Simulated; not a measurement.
# FGaH4O2 (built from SMILES F.[OH][GaH][OH]): search for a transition state

Wanted: the transition state of a four-centre ligand exchange (form Ga1–F6, H2–H5 and break Ga1–H2, H5–F6). The guess is relaxed with those distances held, a saddle search follows, and vibrations and two downhill relaxations check it.

The runs use an electronic-structure code, Gaussian basis; PBE0-D4, def2-SVP first, then def2-TZVP.

31 further runs of the same task are left out: 31 set aside as unsound or not needed.

### 1 Starting geometry

The guess: 8 atoms, charge 0, spin multiplicity 1.

Atoms are counted from 1 here; the program's logs count them from 0.

Bond lengths: Ga1–O3 1.721 Å, Ga1–O4 1.722 Å, Ga1–H5 1.963 Å, Ga1–F6 2.126 Å, O3–H7 0.958 Å, O4–H8 0.959 Å. Angles: O3–Ga1–O4 126.3°, O3–Ga1–H5 117.1°, O3–Ga1–F6 113.0°, O4–Ga1–H5 116.6°, O4–Ga1–F6 111.8°, H5–Ga1–F6 34.1°, Ga1–O3–H7 120.8°, Ga1–O4–H8 120.5°.

Geometry (Å):

```xyz
8
FGaH4O2
Ga   -0.30100   -0.17470   -0.24150
H     1.49340   -0.64710    0.54910
O    -0.22450    0.16010   -1.92790
O    -1.61930   -0.90270    0.59370
H     1.28250    0.27010    0.83080
F     0.66350    1.30340    0.94430
H     0.44860    0.74230   -2.28150
H    -1.74310   -0.75160    1.53310
```

Distances that are to change: Ga1–F6 2.13 Å, H2–H5 0.98 Å, Ga1–H2 2.02 Å, H5–F6 1.21 Å.

### 2 Relaxing the guess with the reacting distances held

File hold/in.yaml:

```yaml
crystal:
  periodic: [false, false, false]
  atoms:
    - {symbol: Ga, position_ang: [-0.301000, -0.174700, -0.241500]}
    - {symbol: H, position_ang: [1.493400, -0.647100, 0.549100]}
    - {symbol: O, position_ang: [-0.224500, 0.160100, -1.927900]}
    - {symbol: O, position_ang: [-1.619300, -0.902700, 0.593700]}
    - {symbol: H, position_ang: [1.282500, 0.270100, 0.830800]}
    - {symbol: F, position_ang: [0.663500, 1.303400, 0.944300]}
    - {symbol: H, position_ang: [0.448600, 0.742300, -2.281500]}
    - {symbol: H, position_ang: [-1.743100, -0.751600, 1.533100]}
basis:
  gaussian: {orbitals: def2-SVP}
hamiltonian: {xc: pbe0, dispersion: d4}
relax: {f_tol: 0.08, max_steps: 120, escape_saddle: false, constraints: [{distance: [0, 5]}, {distance: [1, 4]}, {distance: [0, 1]}, {distance: [4, 5]}]}
```

The command line of these runs was not kept.

Further steps of the session: Saddle search in the small basis; Saddle search in triple zeta; Checking the order of the point; Relaxing after a step of 0.30 Å one way along the mode; Relaxing after a step of 0.30 Å the other way along the mode.

**Question.** What will these runs give? Wanted: imaginary mode; barrier from the start side; barrier from the end side; energy of the step; pairs that change; zero-point energy at the saddle.

The runs gave:

```
                       quantity                                                     value
                 imaginary mode                                                1005i cm⁻¹
    barrier from the start side                                                  0.549 eV
      barrier from the end side                                                  1.076 eV
             energy of the step                                                 -0.527 eV
              pairs that change  Ga1–F6 formed, H2–H5 formed, Ga1–H2 broken, H5–F6 broken
zero-point energy at the saddle                                                  1.162 eV
```

**Reading.** The point has a single imaginary mode (1005i cm⁻¹), as a transition state must. The two relaxations end on the structures that were planned. At PBE0-D4/def2-TZVP the electronic barrier is 0.549 eV, about 21 kT at 298 K, and the step runs 0.527 eV downhill. With so stiff a mode tunnelling counts: Wigner's rough correction is a factor of 2.0 at 298 K. A step off the saddle overshot and began above it in energy, so the link to its end is likely but not proven. Lower complexes than these ends may exist.

Cost: 135 of the runs behind this (inputs of 2 to 8 atoms) needed 0.1 to 92 s of wall time each (median 2.1 s), on 4 threads (processor not recorded). For example: PBE0-D4/def2-TZVP relaxation (4 runs, 2 to 6 atoms), 0.15 to 12 s each; PBE0-D4/def2-SVP (8 atoms), 9 s; PBE0-D4/def2-TZVP (2 runs, 8 atoms), 29 to 31 s each; PBE0-D4/def2-TZVP vibrational analysis (7 runs, 2 to 8 atoms), 0.2 to 81 s each. The times give a sense of scale, and aren't a controlled comparison. The program was a development build.
